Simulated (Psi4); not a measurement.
# wB97X-V/cc-pVDZ run of GeNH4Cl (SMILES [NH2][GeH2][Cl])

Aim: the energy change on altering one bond length of GeNH4Cl at wB97X-V/cc-pVDZ, from 2 runs. 

The calculation is run with Psi4 1.11.

4 further runs of the same task are left out: 3 that didn't finish, 1 set aside as unsound or not needed.

## Step 1: The system as given

The species is GeNH4Cl (7 atoms), meant as a singlet with charge 0. As SMILES, `[NH2][GeH2][Cl]`. The coordinates come from a PBE0-D4/def2-TZVP relaxation. This is one conformer, not always the lowest.

Bond lengths: N1–Ge2 1.818 Å, Ge2–Cl3 2.176 Å, N1–H4 1.010 Å, N1–H5 1.010 Å, Ge2–H6 1.530 Å, Ge2–H7 1.530 Å. Angles: N1–Ge2–Cl3 112.8°, N1–Ge2–H6 108.7°, N1–Ge2–H7 108.7°, Cl3–Ge2–H6 105.8°, Cl3–Ge2–H7 105.8°, Ge2–N1–H4 115.0°, Ge2–N1–H5 115.0°, H6–Ge2–H7 115.1°, H4–N1–H5 109.1°.

## Step 2: The energy at wB97X-V/cc-pVDZ

job.inp reads:

```
memory 1600 MB

molecule {
  0 1
  N     -0.792900     0.515500    -0.722700
  Ge     0.579900     0.003300     0.353200
  Cl     0.394500    -2.054600     1.034500
  H     -1.700900     0.526800    -0.279600
  H     -0.858900     0.014700    -1.597700
  H      0.559300     0.864900     1.617200
  H      1.880200     0.061300    -0.450600
  symmetry c1
}

set basis cc-pVDZ
set puream true
set e_convergence 1e-09
set d_convergence 1e-08
set scf_type pk
set dft_radial_points 99
set dft_spherical_points 590

energy_value, wavefunction = energy("wb97x-v", return_wfn=True)
print_variables()
```

Run with:

```console
$ psi4 -i job.inp -o job.out -n 1
```

job.out, cut to the lines that bear on the results:

```text
[...]
  Running in c1 symmetry.
[...]
  Nuclear repulsion =  274.823479780225739
[...]
  Multiplicity = 1
[...]
  Nalpha       = 30
  Nbeta        = 30
[...]
    Number of basis functions: 79
[...]
   @RKS iter   1: -2593.48633665281432   -3.20910e+00   1.44668e-02 ADIIS/DIIS
[...]
   @RKS iter  12: -2594.10783833064033   -6.82121e-12   3.35140e-09 DIIS
[...]
    Orbital Energies [Eh]
    ---------------------
    Doubly Occupied:
       1A   -398.647764     2A   -101.501848     3A    -49.895870
       4A    -44.409318     5A    -44.408117     6A    -44.408041
       7A    -14.421171     8A     -9.531733     9A     -7.284782
      10A     -7.278306    11A     -7.278112    12A     -6.382556
      13A     -4.556623    14A     -4.552833    15A     -4.551837
      16A     -1.379970    17A     -1.378710    18A     -1.376041
      19A     -1.373628    20A     -1.373494    21A     -0.986663
      22A     -0.925725    23A     -0.678318    24A     -0.604229
      25A     -0.507411    26A     -0.475911    27A     -0.474502
      28A     -0.412816    29A     -0.400481    30A     -0.373452
[...]
  @RKS Final Energy: -2594.10783833064033
   => Energetics <=
    Nuclear Repulsion Energy =            274.8234797802257390
    One-Electron Energy =               -4153.9134739349019583
    Two-Electron Energy =                1373.4924979624208845
    DFT Exchange-Correlation Energy =     -88.7573090630320252
    Empirical Dispersion Energy =           0.0000000000000000
    VV10 Nonlocal Energy =                  0.2469669246468645
    Total Energy =                      -2594.1078383306407886
[...]
 Multipole Moments:
 ------------------------------------------------------------------------------------
     Multipole            Electronic (a.u.)      Nuclear  (a.u.)        Total (a.u.)
 ------------------------------------------------------------------------------------
 L = 1.  Multiply by 2.5417464519 to convert [e a0] to [Debye]
 Dipole X            :          3.2840291           -3.5654866           -0.2814575
 Dipole Y            :          0.5983280           -0.0182592            0.5800688
 Dipole Z            :          1.8648113           -2.2701227           -0.4053114
 Magnitude           :                                                    0.7615612
[...]
```

Wall time 2.2 min (1 thread of Intel Xeon Platinum 8488C (Sapphire Rapids), shared host); peak memory 1.4 GiB.

## Step 3: The distorted shape, same level

clgeh4n.xyz reads:

```xyz
7
ClGeH4N
N     -1.443071     0.486499    -0.320787
Ge    -0.070271    -0.025701     0.755113
Cl    -0.255671    -2.083601     1.436413
H     -2.351071     0.497799     0.122313
H     -1.509071    -0.014301    -1.195787
H     -0.090871     0.835899     2.019113
H      1.880200     0.061300    -0.450600
```

run.py reads:

```python
import numpy as np
from ase.calculators.psi4 import Psi4
from ase.io import read

a = read('clgeh4n.xyz')
calc = Psi4(atoms=a, method='wb97x-v', basis='cc-pVDZ', memory='1600MB', num_threads=1, charge=0, multiplicity=1, label='calc')
calc.psi4.set_options({'puream': True, 'e_convergence': 1e-09, 'd_convergence': 1e-08, 'scf_type': 'pk', 'dft_radial_points': 99, 'dft_spherical_points': 590})
a.calc = calc

print(f'energy: {a.get_potential_energy():.6f} eV')
```

Run with:

```console
$ python run.py
```

calc.dat, cut to the lines that bear on the results:

```text
[...]
  Running in c1 symmetry.
[...]
  Nuclear repulsion =  270.292811220278054
[...]
  Multiplicity = 1
[...]
  Nalpha       = 30
  Nbeta        = 30
[...]
    Number of basis functions: 79
[...]
   @RKS iter   1: -2593.26716252070037   -3.28022e+00   1.47506e-02 ADIIS/DIIS
[...]
   @RKS iter  12: -2594.02971525570456   -1.00044e-11   4.78412e-09 DIIS
[...]
    Orbital Energies [Eh]
    ---------------------
    Doubly Occupied:
       1A   -398.675928     2A   -101.515274     3A    -49.921805
       4A    -44.435579     5A    -44.434669     6A    -44.433816
       7A    -14.432873     8A     -9.544901     9A     -7.298178
      10A     -7.291372    11A     -7.291187    12A     -6.406522
      13A     -4.579916    14A     -4.577513    15A     -4.575360
      16A     -1.402490    17A     -1.400808    18A     -1.398931
      19A     -1.397364    20A     -1.396286    21A     -0.997209
      22A     -0.936959    23A     -0.670949    24A     -0.612019
      25A     -0.516417    26A     -0.486177    27A     -0.442801
      28A     -0.420250    29A     -0.384152    30A     -0.369925
[...]
  @RKS Final Energy: -2594.02971525570456
   => Energetics <=
    Nuclear Repulsion Energy =            270.2928112202780540
    One-Electron Energy =               -4143.9168897090112296
    Two-Electron Energy =                1368.0133686469587246
    DFT Exchange-Correlation Energy =     -88.6661735845795533
    Empirical Dispersion Energy =           0.0000000000000000
    VV10 Nonlocal Energy =                  0.2471681706490591
    Total Energy =                      -2594.0297152557045592
[...]
 Multipole Moments:
 ------------------------------------------------------------------------------------
     Multipole            Electronic (a.u.)      Nuclear  (a.u.)        Total (a.u.)
 ------------------------------------------------------------------------------------
 L = 1.  Multiply by 2.5417464519 to convert [e a0] to [Debye]
 Dipole X            :          2.1993241           -2.9221943           -0.7228702
 Dipole Y            :          0.4843912            0.0104350            0.4948262
 Dipole Z            :          2.5274701           -2.6677835           -0.1403134
 Magnitude           :                                                    0.8871765
[...]
```

Standard output:

```text
energy: -70587.143941 eV
```

Run time: 2.4 min. Hardware: 1 thread of Intel Xeon Platinum 8488C (Sapphire Rapids), shared host; peak memory 1.4 GiB.

## Step 4: Results

Level: wB97X-V/cc-pVDZ.

| quantity | value |
| --- | --- |
| first shape: total energy | -2594.10784 Eh |
| first shape: dipole moment | 1.94 D |
| first shape: HOMO energy | -10.16 eV |
| first shape: LUMO energy | 2.72 eV |
| first shape: HOMO–LUMO gap | 12.89 eV |
| distorted shape: total energy | -2594.02972 Eh |
| distorted shape: dipole moment | 2.25 D |
| distorted shape: HOMO energy | -10.07 eV |
| distorted shape: LUMO energy | 0.14 eV |
| distorted shape: HOMO–LUMO gap | 10.20 eV |
| energy change with the Ge2–H7 bond stretched from 1.530 to 2.295 Å | 2.126 eV |

With the Ge2–H7 bond stretched from 1.530 to 2.295 Å the energy rises by 2.13 eV (205 kJ/mol). The first shape isn't relaxed at this level, so the change isn't measured from a minimum.
